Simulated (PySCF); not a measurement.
# One shape, several levels: CH5BO2 (SMILES COBO)

Wanted: a comparison of 6 runs (HF/3-21G, PBE0/STO-3G, TPSS/6-31G, B3LYP/6-31G*, B2PLYP/def2-TZVP, TPSS/def2-TZVP) of CH5BO2. Input form: a Python script.

Program for the calculation: PySCF 2.14.0.

## Step 1: The molecule

CH5BO2: 9 atoms, total charge 0, spin state singlet. SMILES: `COBO`. The coordinates come from a PBE0-D4/def2-TZVP relaxation. This is one conformer, not always the lowest.

Bond lengths: C1–O2 1.410 Å, O2–B3 1.356 Å, B3–O4 1.356 Å, C1–H5 1.094 Å, C1–H6 1.092 Å, C1–H7 1.092 Å, B3–H8 1.199 Å, O4–H9 0.962 Å. Some angles: C1–O2–B3 121.7°, O2–B3–O4 119.6°, O2–C1–H5 111.5°, O2–C1–H6 109.2°, O2–C1–H7 109.3°, O2–B3–H8 121.8°, O4–B3–H8 118.6°, B3–O4–H9 112.1°, H5–C1–H6 109.1°, H5–C1–H7 109.0°.

## Step 2: Energy and forces at HF/3-21G (run 1)

job.py reads:

```python
from pyscf import gto, scf

molecule = gto.M(
    atom=[
    ('C', (0.281800, 0.801900, -1.057400)),
    ('O', (-0.113500, 0.454800, 0.251000)),
    ('B', (-0.134900, -0.834100, 0.671600)),
    ('O', (-0.524600, -1.118500, 1.938500)),
    ('H', (0.568100, -0.079800, -1.637600)),
    ('H', (1.131400, 1.486400, -1.006200)),
    ('H', (-0.544800, 1.307500, -1.561700)),
    ('H', (0.183900, -1.738400, -0.047600)),
    ('H', (-0.758900, -0.326300, 2.432200)),
],
    basis='3-21g',
    charge=0,
    verbose=4,
    max_memory=1860,
)

mf = scf.RHF(molecule)
mf.conv_tol = 1e-10
mf.kernel()
if not mf.converged:
    mf = mf.newton().run(mf.mo_coeff, mf.mo_occ)

e_tot = mf.e_tot
print('E(%s) = %.9f' % ('HF', e_tot))
grad = mf.nuc_grad_method().kernel()
mf.analyze()
```

The run is started by

```console
$ OMP_NUM_THREADS=1 python job.py
```

What it wrote:

```text
PySCF version 2.14.0

[... 79 lines left out ...]
One-electron Energy =                 -521.624670075216955
[... 8 lines left out ...]
MO #4   energy= -7.60772733455528  occ= 2
[... 6 lines left out ...]
MO #11  energy= -0.643519236358074 occ= 2
[... 6 lines left out ...]
MO #18  energy= 0.271566105088507  occ= 0
[... 6 lines left out ...]
MO #25  energy= 0.526727683700581  occ= 0
[... 6 lines left out ...]
MO #32  energy= 1.09772232345612   occ= 0
[... 6 lines left out ...]
MO #39  energy= 1.90182427332204   occ= 0
[... 6 lines left out ...]
MO #46  energy= 3.52199042130664   occ= 0
[... 58 lines left out ...]
Dipole moment(X, Y, Z, Debye):  0.30631,  1.73227, -1.42851
```

Wall time 3.6 s (1 thread of Intel Xeon at 2.50GHz (Skylake/Cascade Lake), shared host); peak memory 0.12 GiB.

## Step 3: Energy and forces at PBE0/STO-3G (run 2)

calc.py reads:

```python
import pyscf.grad
from pyscf import gto, dft

mol = gto.M(
    atom='''
C        0.281800       0.801900      -1.057400
O       -0.113500       0.454800       0.251000
B       -0.134900      -0.834100       0.671600
O       -0.524600      -1.118500       1.938500
H        0.568100      -0.079800      -1.637600
H        1.131400       1.486400      -1.006200
H       -0.544800       1.307500      -1.561700
H        0.183900      -1.738400      -0.047600
H       -0.758900      -0.326300       2.432200
''',
    verbose=3,
    max_memory=1860,
    spin=0,
    basis='sto-3g',
)

mf = dft.RKS(mol, xc='pbe0')
mf.grids.level = 5
mf.conv_tol = 1e-10
mf.kernel()
if not mf.converged:
    mf = mf.newton().run(mf.mo_coeff, mf.mo_occ)

etot = mf.e_tot
print('E(%s) = %.9f' % ('PBE0', etot))
grad = mf.Gradients().kernel()
mf.analyze()
```

The run is started by

```console
$ OMP_NUM_THREADS=1 python calc.py
```

What it wrote:

```text
converged SCF energy = -213.401803896826
E(PBE0) = -213.401803897
--------------- RKS gradients ---------------
         x                y                z
0 C    -0.0044344392     0.0068544565     0.0113562627
1 O     0.0120661525    -0.0081693103    -0.0344414787
2 B    -0.0068228808     0.0153521496     0.0163589654
3 O    -0.0122503878     0.0534154583     0.0224916868
4 H    -0.0037551364     0.0060289234     0.0095074134
5 H    -0.0096629276    -0.0083390064     0.0017978522
6 H     0.0080771201    -0.0064276723     0.0076655549
7 H     0.0041369205    -0.0088153843    -0.0100988469
8 H     0.0126440952    -0.0498969519    -0.0246393650
----------------------------------------------
**** MO energy ****
MO #1   energy= -18.9768605402006  occ= 2
MO #2   energy= -18.9689161517928  occ= 2
MO #3   energy= -10.1103282289929  occ= 2
MO #4   energy= -6.58463918161181  occ= 2
MO #5   energy= -1.01126646048875  occ= 2
MO #6   energy= -0.97669699783132  occ= 2
MO #7   energy= -0.67726931625039  occ= 2
MO #8   energy= -0.502456642574418 occ= 2
MO #9   energy= -0.462217325089657 occ= 2
MO #10  energy= -0.430422023236399 occ= 2
MO #11  energy= -0.425408310363579 occ= 2
MO #12  energy= -0.332695086443538 occ= 2
MO #13  energy= -0.283129779345397 occ= 2
MO #14  energy= -0.254071770068219 occ= 2
MO #15  energy= -0.219833032917729 occ= 2
MO #16  energy= -0.18864896651009  occ= 2
MO #17  energy= 0.186123650593824  occ= 0
MO #18  energy= 0.328025261365383  occ= 0
MO #19  energy= 0.361628272695878  occ= 0
MO #20  energy= 0.446799043825953  occ= 0
MO #21  energy= 0.457452320886758  occ= 0
MO #22  energy= 0.481518517262786  occ= 0
MO #23  energy= 0.515446856660805  occ= 0
MO #24  energy= 0.624601696473943  occ= 0
MO #25  energy= 0.664980952644183  occ= 0
 ** Mulliken atomic charges  **
charge of    0C =     -0.05024
charge of    1O =     -0.10869
charge of    2B =      0.03373
charge of    3O =     -0.14123
charge of    4H =      0.05509
charge of    5H =      0.05351
charge of    6H =      0.05343
charge of    7H =     -0.06489
charge of    8H =      0.16929
Dipole moment(X, Y, Z, Debye):  0.00532,  1.59246, -0.46771
```

Wall time 19 s (1 thread of Intel Xeon at 2.50GHz (Skylake/Cascade Lake), shared host); peak memory 0.33 GiB.

Runs 3 to 5 aren't shown in full; the table further down has their settings and results.

## Step 4: Energy and forces at TPSS/def2-TZVP (run 6)

calc.py reads:

```python
# COBO
import pyscf.grad
from pyscf import gto, dft

system = gto.M(
    atom=[
    ('C', (0.281800, 0.801900, -1.057400)),
    ('O', (-0.113500, 0.454800, 0.251000)),
    ('B', (-0.134900, -0.834100, 0.671600)),
    ('O', (-0.524600, -1.118500, 1.938500)),
    ('H', (0.568100, -0.079800, -1.637600)),
    ('H', (1.131400, 1.486400, -1.006200)),
    ('H', (-0.544800, 1.307500, -1.561700)),
    ('H', (0.183900, -1.738400, -0.047600)),
    ('H', (-0.758900, -0.326300, 2.432200)),
],
    max_memory=1860,
    basis='def2-tzvp',
    charge=0,
    verbose=4,
)

mf = dft.RKS(system)
mf.xc = 'tpss'
mf.conv_tol = 1e-10
mf.grids.level = 5
mf.kernel()
if not mf.converged:
    mf = mf.newton().run(mf.mo_coeff, mf.mo_occ)

etot = mf.e_tot
print('Final energy', etot)
grad = mf.Gradients().kernel()
dip = mf.dip_moment()
pop, q = mf.mulliken_pop()
```

The run is started by

```console
$ OMP_NUM_THREADS=1 python calc.py
```

What it wrote:

```text
PySCF version 2.14.0

[... 80 lines left out ...]
converged SCF energy = -216.621239313478
Final energy -216.6212393134776
[... 12 lines left out ...]
Dipole moment(X, Y, Z, Debye):  0.15369,  1.56112, -0.91287
[... 164 lines left out ...]
charge of    8H =      0.31358
```

Wall time 3.6 min (1 thread of Intel Xeon at 2.50GHz (Skylake/Cascade Lake), shared host); peak memory 1.9 GiB.

## Step 5: Overview of the runs

| run | level | integration grid | Cartesian functions | task | energy (Eh) | dipole moment (D) | HOMO energy (eV) | LUMO energy (eV) | wall time |
| --- | --- | --- | --- | --- | --- | --- | --- | --- | --- |
| 1 | HF/3-21G | – | no | gradient | -214.094230 | 2.27 | -12.29 | 5.67 | 3.6 s |
| 2 | PBE0/STO-3G | 5 | no | gradient | -213.401804 | 1.66 | -5.13 | 5.06 | 19 s |
| 3 | TPSS/6-31G | 5 | no | gradient | -216.454637 | 2.18 | -6.90 | 0.60 | 42 s |
| 4 | B3LYP/6-31G* (Cartesian functions) | 5 | yes | gradient | -216.499359 | 1.84 | -8.03 | 1.49 | 43 s |
| 5 | B2PLYP/def2-TZVP | 5 | no | energy | -216.427284 | 1.88 | -10.13 | 2.08 | 72 s |
| 6 | TPSS/def2-TZVP | 5 | no | gradient | -216.621239 | 1.81 | -7.15 | 0.21 | 3.6 min |

## Step 6: Results

| quantity | value |
| --- | --- |
| run 6: total energy | -216.62124 Eh |
| run 6: dipole moment | 1.81 D |
| run 6: HOMO energy | -7.15 eV |
| run 6: LUMO energy | 0.21 eV |
| run 6: HOMO–LUMO gap | 7.35 eV |
| run 6: largest force on an atom | 0.626 eV/Å |

The dipole moment runs from 1.66 D (PBE0/STO-3G) to 2.27 D (HF/3-21G). The two ends differ in method and basis. The HOMO–LUMO gap runs from 7.35 eV (TPSS/def2-TZVP) to 17.96 eV (HF/3-21G). Totals of different functionals can't be ranked against each other. In run 2 the basis is minimal, so dipoles, gaps and forces are rough. All runs together took 6.6 min, the longest 3.6 min.
